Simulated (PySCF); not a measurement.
# BH7SeSi2: NMR shifts at several levels of theory, part 2 of 2

PySCF 2.14.0. Atoms count from 0. Earlier steps stand in the parts before.

**10. Shielding tensors: LC-wPBE/pcSseg-2**

Job settings and geometry (Å):

```
{"job": {"kind": "nmr", "xc": "LC-wPBE", "basis": "pcSseg-2", "pop": false}, "charge": 0, "multiplicity": 1}
B     -1.499060     0.697568    -0.437285
Si    -1.270803    -0.969434     0.572863
Se     0.174202     0.880207     1.022007
Si     1.848524     0.226356    -0.420746
H     -2.354851     1.455842    -0.046968
H     -1.061230     0.777157    -1.560864
H     -1.970585    -1.282674     1.852306
H     -0.412897    -2.124543     0.174537
H      1.280466    -0.704725    -1.434221
H      2.922978    -0.441397     0.367952
H      2.378296     1.459587    -1.067348
```

Method: GIAO LC-wPBE/pcSseg-2 NMR shielding, non-relativistic, gas phase.

Output:

```text
coarse grid: 42640 points
cycle   1  E = -3009.1096129494  dE = -9.890e-01  |g| = 1.025e+00  |ddm| = 2.410e+00
cycle   2  E = -3009.1429536978  dE = -3.334e-02  |g| = 7.049e-01  |ddm| = 4.414e-01
cycle   3  E = -3009.1644839773  dE = -2.153e-02  |g| = 1.172e-01  |ddm| = 1.921e-01
cycle   4  E = -3009.1655236068  dE = -1.040e-03  |g| = 2.425e-02  |ddm| = 6.416e-02
cycle   5  E = -3009.1656606509  dE = -1.370e-04  |g| = 6.047e-03  |ddm| = 2.447e-02
cycle   6  E = -3009.1656806074  dE = -1.996e-05  |g| = 7.942e-04  |ddm| = 1.354e-02
cycle   7  E = -3009.1656812168  dE = -6.095e-07  |g| = 2.857e-04  |ddm| = 2.382e-03
final grid: 85744 points
cycle   8  E = -3009.1656179218  dE = -1.309e-07  |g| = 1.399e-04  |ddm| = 1.117e-03
cycle   9  E = -3009.1656179346  dE = -1.287e-08  |g| = 6.376e-05  |ddm| = 3.120e-04
cycle  10  E = -3009.1656179369  dE = -2.273e-09  |g| = 2.715e-05  |ddm| = 1.055e-04
cycle  11  E = -3009.1656179376  dE = -7.185e-10  |g| = 1.282e-05  |ddm| = 8.388e-05
converged SCF energy = -3009.1656179376

GIAO shielding tensors (ppm)
atom      isotropic    diamagn.    paramagn.     s11        s22        s33       span
  0 B      125.408     191.746     -66.339     99.513    120.748    155.962     56.449
  1 Si     387.371     879.112    -491.740    361.439    390.586    410.089     48.650
  2 Se    2726.584    3003.996    -277.412   2414.689   2433.794   3331.268    916.579
  3 Si     385.772     878.178    -492.406    336.787    376.316    444.214    107.427
  4 H       28.736      29.042      -0.306     24.566     26.090     35.553     10.987
  5 H       28.886      29.935      -1.048     24.903     27.025     34.731      9.829
  6 H       27.329      28.846      -1.517     22.715     24.588     34.683     11.968
  7 H       27.569      29.843      -2.274     22.659     26.297     33.750     11.091
  8 H       27.531      29.553      -2.022     23.131     26.318     33.142     10.011
  9 H       26.863      28.327      -1.464     22.568     24.053     33.968     11.399
 10 H       26.853      28.267      -1.414     22.586     24.092     33.880     11.294
```

It took 61 s on 1 thread of Arm Neoverse V1, shared host; peak memory 1.3 GiB.

Key values: δ B0 -26.5, Si3 -39.1, Si1 -40.7, Se2 -933, H8 4.23, H6 3.87 ppm (means over like atoms).

**11. NMR shieldings: PBE0/STO-3G**

Settings changed since step 10:

```diff
@@ -1,2 +1,2 @@
-{"job": {"kind": "nmr", "xc": "LC-wPBE", "basis": "pcSseg-2", "pop": false}, "charge": 0, "multiplicity": 1}
+{"job": {"kind": "nmr", "xc": "PBE0", "basis": "STO-3G", "pop": true}, "charge": 0, "multiplicity": 1}
 B     -1.499060     0.697568    -0.437285
```

Method: GIAO PBE0/STO-3G NMR shielding, non-relativistic, gas phase.

Output:

```text
coarse grid: 42640 points
cycle   1  E = -2975.2827699578  dE = -3.348e+00  |g| = 5.044e-01  |ddm| = 3.653e+00
cycle   2  E = -2975.2523525672  dE =  3.042e-02  |g| = 6.162e-01  |ddm| = 2.571e+00
cycle   3  E = -2975.4452165014  dE = -1.929e-01  |g| = 4.316e-02  |ddm| = 1.334e+00
cycle   4  E = -2975.4459226622  dE = -7.062e-04  |g| = 1.789e-02  |ddm| = 1.147e-01
cycle   5  E = -2975.4460547004  dE = -1.320e-04  |g| = 3.252e-03  |ddm| = 3.463e-02
cycle   6  E = -2975.4460593289  dE = -4.629e-06  |g| = 5.205e-04  |ddm| = 6.948e-03
final grid: 85744 points
cycle   7  E = -2975.4459601171  dE = -3.983e-08  |g| = 4.247e-04  |ddm| = 1.648e-03
cycle   8  E = -2975.4459601280  dE = -1.087e-08  |g| = 3.914e-04  |ddm| = 1.440e-03
cycle   9  E = -2975.4459601906  dE = -6.260e-08  |g| = 2.062e-05  |ddm| = 6.998e-04
cycle  10  E = -2975.4459601908  dE = -1.814e-10  |g| = 1.947e-06  |ddm| = 4.021e-05
converged SCF energy = -2975.4459601908

GIAO shielding tensors (ppm)
atom      isotropic    diamagn.    paramagn.     s11        s22        s33       span
  0 B      137.189     199.764     -62.575    113.223    127.853    170.492     57.269
  1 Si     536.687     871.874    -335.187    472.684    532.794    604.584    131.900
  2 Se    3095.165    2979.387     115.778   2903.083   2944.720   3437.692    534.609
  3 Si     563.065     870.433    -307.369    516.254    547.254    625.685    109.432
  4 H       30.264      30.951      -0.686     26.425     27.605     36.763     10.337
  5 H       30.704      33.744      -3.040     26.602     29.142     36.369      9.766
  6 H       30.173      31.006      -0.833     25.285     27.874     37.359     12.074
  7 H       30.606      33.445      -2.839     25.268     30.125     36.425     11.157
  8 H       30.592      33.540      -2.947     25.666     29.768     36.343     10.677
  9 H       30.404      30.933      -0.529     25.963     27.333     37.915     11.952
 10 H       30.227      30.714      -0.487     25.621     27.180     37.880     12.259
```

Run time: 3.6 s. Hardware: 1 thread of Arm Neoverse V1, shared host; peak memory 0.56 GiB.

This run: δ B0 -8.4, Si1 -19.1, Si3 -45.5, Se2 -632, H6 2.22, H8 2.20 ppm (means over like atoms).

**12. NMR shieldings: PBE0/6-31G**

Settings changed since step 11:

```diff
@@ -1,2 +1,2 @@
-{"job": {"kind": "nmr", "xc": "PBE0", "basis": "STO-3G", "pop": true}, "charge": 0, "multiplicity": 1}
+{"job": {"kind": "nmr", "xc": "PBE0", "basis": "6-31G", "pop": true}, "charge": 0, "multiplicity": 1}
 B     -1.499060     0.697568    -0.437285
```

Method: GIAO PBE0/6-31G NMR shielding, non-relativistic, gas phase.

Output:

```text
coarse grid: 42640 points
cycle   1  E = -3008.5166808032  dE = -7.836e-01  |g| = 3.082e-01  |ddm| = 3.020e+00
cycle   2  E = -3008.5131543190  dE =  3.526e-03  |g| = 3.213e-01  |ddm| = 1.115e+00
cycle   3  E = -3008.5495646148  dE = -3.641e-02  |g| = 3.175e-02  |ddm| = 6.082e-01
cycle   4  E = -3008.5499116058  dE = -3.470e-04  |g| = 1.619e-02  |ddm| = 9.457e-02
cycle   5  E = -3008.5500038401  dE = -9.223e-05  |g| = 3.743e-03  |ddm| = 3.268e-02
cycle   6  E = -3008.5500082764  dE = -4.436e-06  |g| = 4.985e-04  |ddm| = 7.134e-03
final grid: 85744 points
cycle   7  E = -3008.5499730525  dE = -6.628e-08  |g| = 4.309e-04  |ddm| = 2.009e-03
cycle   8  E = -3008.5499730446  dE =  7.907e-09  |g| = 4.612e-04  |ddm| = 1.543e-03
cycle   9  E = -3008.5499731275  dE = -8.287e-08  |g| = 6.465e-05  |ddm| = 8.333e-04
cycle  10  E = -3008.5499731288  dE = -1.316e-09  |g| = 7.959e-06  |ddm| = 1.225e-04
cycle  11  E = -3008.5499731288  dE = -1.091e-11  |g| = 2.473e-06  |ddm| = 1.658e-05
converged SCF energy = -3008.5499731288

GIAO shielding tensors (ppm)
atom      isotropic    diamagn.    paramagn.     s11        s22        s33       span
  0 B      135.074     198.524     -63.450    111.557    128.348    165.317     53.760
  1 Si     453.943     882.150    -428.206    407.687    467.206    486.937     79.250
  2 Se    2825.288    2998.236    -172.948   2526.380   2554.491   3394.993    868.613
  3 Si     454.327     881.441    -427.114    394.597    446.806    521.577    126.980
  4 H       29.029      30.105      -1.076     24.547     26.308     36.233     11.685
  5 H       29.528      30.230      -0.701     25.175     27.836     35.574     10.399
  6 H       28.700      30.118      -1.418     23.644     26.208     36.249     12.605
  7 H       29.184      30.213      -1.029     23.962     28.629     34.961     10.999
  8 H       29.239      29.751      -0.512     24.763     28.317     34.638      9.875
  9 H       28.485      29.219      -0.734     24.114     25.483     35.858     11.744
 10 H       28.375      29.235      -0.860     23.975     25.409     35.742     11.767
```

Run time: 7 s. Hardware: 1 thread of Arm Neoverse V1, shared host; peak memory 0.56 GiB.

In short: δ B0 -21.9, Si1 -9.2, Si3 -9.6, Se2 -838, H8 3.91, H6 3.67 ppm (means over like atoms).

**13. Side by side: NMR shifts**

Shifts (ppm), means over like atoms, with basis size and wall time:

```csv
run,H8,H6,H4,B0,Si3,Si1,Se2,functions,time
PBE0/pcSseg-2,4.39,3.88,2.52,-24.0,-36.8,-44.7,-895,283,37 s
mPW1PW91/pcSseg-2,4.36,3.86,2.52,-23.4,-36.4,-43.8,-902,283,37 s
WP04/pcSseg-2,3.83,3.40,2.22,-17.5,-31.7,-34.0,-979,283,37 s
B97-2/pcSseg-2,4.31,3.81,2.49,-23.0,-35.9,-43.0,-906,283,36 s
BHandHLYP/pcSseg-2,4.19,3.74,2.40,-20.1,-37.4,-42.1,-929,283,36 s
CAM-B3LYP/pcSseg-2,4.27,3.83,2.46,-23.0,-38.4,-42.9,-956,283,53 s
wB97X-D/pcSseg-2,4.31,3.87,2.47,-24.2,-38.2,-43.8,-932,283,51 s
LC-wPBE/pcSseg-2,4.23,3.87,2.51,-26.5,-39.1,-40.7,-933,283,61 s
PBE0/STO-3G,2.20,2.22,2.12,-8.4,-45.5,-19.1,-632,48,3.6 s
PBE0/6-31G,3.91,3.67,3.33,-21.9,-9.6,-9.2,-838,76,7 s
```

**14. Outcome**

The summary covers parts 1 to 2.

| quantity | value |
| --- | --- |
| point group | C1 |
| rotational constants (main isotopes) | 3.75, 1.99, 1.65 GHz |
| ¹H shifts against TMS (PBE0/pcSseg-2, means over atoms taken as alike) | 4.39, 3.88, 2.52 ppm |
| ¹¹B shifts against BF3·OEt2 (PBE0/pcSseg-2) | -24.0 ppm |
| ²⁹Si shifts against TMS (PBE0/pcSseg-2) | -36.8, -44.7 ppm |
| ⁷⁷Se shifts against Me2Se (PBE0/pcSseg-2) | -895 ppm |
| range of the shift of Se2 | -979 to -632 ppm |
| property runs in this session | 10, of which 0 failed and 1 gave unsound results |

What this shows: Single values in the summary come from the first run of each kind that ended normally (PBE0/pcSseg-2), which need not be the best level. The optimisation took 6 steps and gained 0.260 eV; among the close pairs (by a distance rule), Si1–Se2 changed most, from 2.469 to 2.390 Å. At PBE0/pcSseg-2: Shielding is most anisotropic at Se2 (span 919 ppm, paramagnetic term -342 ppm). In ppm, Se2 moves most: its shift spreads over 347 ppm, from -979 (WP04/pcSseg-2) to -632 (PBE0/STO-3G). A minimal basis is unusable for shieldings, so that end is no result. Spin-orbit coupling is left out, which matters for shieldings and couplings at and beside the heavy atoms.
